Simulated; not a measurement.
# V2O5: the cost of one run

Method: DFT, PBE, plane-wave PAW, default files, scalar-relativistic, frozen cores, as far as a step names no other.

1 further run of the same task is left out (it didn't finish).

## 1. The system as given

Symmetry: Pmn2_1, No. 31, orthorhombic system. Conventional cell: a = 11.480 Å, b = 4.360 Å, c = 3.555 Å, α = 90.00°, β = 90.00°, γ = 90.00°. V (site symmetry 1) is surrounded by 5 O at 1.58 to 2.01 Å. O (site symmetry m) is surrounded by 2 V at 1.75 Å. O (site symmetry 1) is surrounded by 1 V at 1.58 Å. O (site symmetry 1) is surrounded by 3 V at 1.75 to 2.01 Å.

As a file:

```
CELL_PARAMETERS angstrom
11.48000 0.00000 0.00000
0.00000 4.36000 0.00000
0.00000 0.00000 3.55500
ATOMIC_POSITIONS crystal
V 0.14600 0.09500 0.00000
V 0.35400 0.90500 0.50000
V 0.85400 0.09500 0.00000
V 0.64600 0.90500 0.50000
O 0.00000 0.17000 0.11000
O 0.50000 0.83000 0.61000
O 0.15500 0.45000 0.92000
O 0.34500 0.55000 0.42000
O 0.84500 0.45000 0.92000
O 0.65500 0.55000 0.42000
O 0.19500 0.04000 0.46000
O 0.30500 0.96000 0.96000
O 0.80500 0.04000 0.46000
O 0.69500 0.96000 0.96000
```

The earlier run gave: gap on the mesh 1.58 eV, largest force 3.714 eV/Å, pressure 16.6 GPa.

Like atoms gathered into sites:

```tsv
site	atoms	first shell	V_zz (10²¹ V/m²)	η	C_Q (MHz)
V	1, 2, 3, 4	5 O at 1.58–2.01 Å	8.90	0.43	-11.2 (⁵¹V)
O5	5, 6	2 V at 1.75 Å, angle 146°	-6.44	0.41	3.98 (¹⁷O)
O7	7, 8, 9, 10	1 V at 1.58 Å; also 1 V at 2.83 Å	-1.96	0.49	1.21 (¹⁷O)
O11	11, 12, 13, 14	3 V at 1.75–2.01 Å	-4.93	0.94	3.05 (¹⁷O)
```

Conventions: |V_zz| ≥ |V_yy| ≥ |V_xx|, η = (V_xx − V_yy)/V_zz, C_Q = eQV_zz/h. Nuclear quadrupole moments: year-2017 set (Pyykkö).

## 2. Z stretched by +3 %, ions relaxed

Contents of input.yaml:

```yaml
crystal:
  lattice:
    - [11.48, 0.0, 0.0]
    - [0.0, 4.36, 0.0]
    - [0.0, 0.0, 3.66165]
  atoms:
    - { symbol: V, position: [0.1485837197, 0.1147106253, -0.0185843349] }
    - { symbol: V, position: [0.3514162803, 0.8852893747, 0.4814156651] }
    - { symbol: V, position: [0.8514162803, 0.1147106253, -0.0185843349] }
    - { symbol: V, position: [0.6485837197, 0.8852893747, 0.4814156651] }
    - { symbol: O, position: [0.0, 0.0019412559, -0.0185403674] }
    - { symbol: O, position: [0.5, 0.9980587441, 0.4814596326] }
    - { symbol: O, position: [0.1449713853, 0.4780156668, 0.9814158913] }
    - { symbol: O, position: [0.3550286147, 0.5219843332, 0.4814158913] }
    - { symbol: O, position: [0.8550286147, 0.4780156668, 0.9814158913] }
    - { symbol: O, position: [0.6449713853, 0.5219843332, 0.4814158913] }
    - { symbol: O, position: [0.1807924239, 0.0060177715, 0.4814386273] }
    - { symbol: O, position: [0.3192075761, 0.9939822285, 0.9814386273] }
    - { symbol: O, position: [0.8192075761, 0.0060177715, 0.4814386273] }
    - { symbol: O, position: [0.6807924239, 0.9939822285, 0.9814386273] }
kpoints:
  mp_grid: { grid: [2, 6, 7] }
scf:
  occupations: { method: fermi_dirac, width: 0.02 }
hamiltonian:
  xc: pbe
  pseudopotentials: { kind: paw, frozen_core: stored }
output:
  forces: true
  stress: true
  populations: true
  efg: { quadrupole_moments_barn: { V: -0.052, O: -0.02558 } }
relax:
  f_tol: 0.02
  max_steps: 60
```

Run with:

```sh
> dft run input.yaml --threads 4 --pin off --max-ram 8192MiB --backend cpu --events-out ev --progress --plain --runs-dir out
```

**Question.** How long does this run take on 4 threads of AMD EPYC 9R45 (Zen 5), shared host, and how much memory does it need?

About 12 s, with a peak of 0.87 GiB.
